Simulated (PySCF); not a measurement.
# [CrH4]-: relaxation and vibrations of the quartet

Where does quartet [CrH4]- go from a see-saw start, is the end point a minimum, and what are its modes, charges and moments?

The runs use PySCF 2.14.0; PBE0, basis Cr def2-TZVPD, H def2-TZVPD, no relativity, density fitting.

### 1 The starting structure

5 atoms, charge -1, spin multiplicity 4.

Bond lengths: Cr1–H2 1.540 Å, Cr1–H3 1.540 Å, Cr1–H4 1.540 Å, Cr1–H5 1.540 Å. Angles: H2–Cr1–H3 170.0°, H2–Cr1–H4 86.9°, H2–Cr1–H5 86.9°, H3–Cr1–H4 86.9°, H3–Cr1–H5 86.9°, H4–Cr1–H5 104.0°.

Coordinates in bohr (charge -1 multiplicity 4):
```
Cr    0.0000    0.0000   -0.0737
H     0.0000    2.8990    0.1799
H     0.0000   -2.8990    0.1799
H     2.2932    0.0000    1.7180
H    -2.2932    0.0000    1.7180
```

### 2 See-saw start, quartet: relaxation

The steps below are one call of a driver around PySCF. For each, scf.py gives the equivalent set-up of the SCF; relaxations use the driver's own optimiser. Before each start the driver seeks the lowest SCF state from one or more starting densities and follows internal instabilities, so scf.py alone need not reach the same state.

The program finds C2v symmetry in the start, which this walk keeps. The walk stops when the largest gradient is under 0.0003 Eh/bohr and the energy has settled too.

scf.py

```python
from pyscf import gto, scf, dft
mol = gto.M(atom='''
Cr     0.000000     0.000000    -0.038976
H      0.000000     1.534100     0.095224
H     -0.000000    -1.534100     0.095224
H      1.213500    -0.000000     0.909124
H     -1.213500     0.000000     0.909124''',
    basis={'Cr': 'def2-TZVPD', 'H': 'def2-TZVPD'},
    charge=-1, spin=3)
mf = dft.UKS(mol, xc='PBE0')
mf.grids.atom_grid = (50, 194)
aux = {'Cr': 'def2-universal-JKFIT', 'H': 'def2-universal-JKFIT'}
mf = mf.density_fit(auxbasis=aux)
mf.kernel()
```

Further steps of the session: Vibrations and properties at this point.

Q: Predict the outcome of this session. Wanted: minimum; geometry; wavenumbers; dipole moment; highest occupied, lowest empty level; polar-tensor charge of Cr1; zero-point energy; ⟨S²⟩.

The runs gave:

```
                                          quantity                                                                                         value
                                           minimum                                                                                  quartet, C2v
                                          geometry         Cr–H 1.640 Å (×2), Cr–H 1.749 Å (×2); H–Cr–H 98.7° (×4), H–Cr–H 104.7°, H–Cr–H 151.5°
                                wavenumbers (cm⁻¹)  261 (b2), 264 (a2), 450 (a1), 532 (b1), 551 (a1), 1311 (b2), 1461 (a1), 1610 (b1), 1653 (a1)
                    dipole moment (centre of mass)                                                                                        1.73 D
highest occupied, lowest empty level (either spin)                                                                                -0.87, 2.67 eV
                        polar-tensor charge of Cr1                                                                                       +0.79 e
                                 zero-point energy                                                                                   48.4 kJ/mol
                               entropy at 298.15 K                                                                               260.6 J/(mol K)
                                              ⟨S²⟩                                                                                         3.898
```

**Reading.** The see-saw start keeps its C2v symmetry and ends in a minimum. The strongest infrared band lies at 1311 cm⁻¹ (b2, stretch). Most of the spin sits on Cr1 (Mulliken spin 3.76, against 3 for the whole molecule). Other starts or spin states, not run here, may lie lower. Open d and f shells are described by one determinant, and the ground state may have another occupation or spin.

Timing: of two of the runs behind this (PySCF; inputs of 5 atoms), the shorter needed 29 s of wall time and the longer 61 s, on 4 threads (processor not recorded).
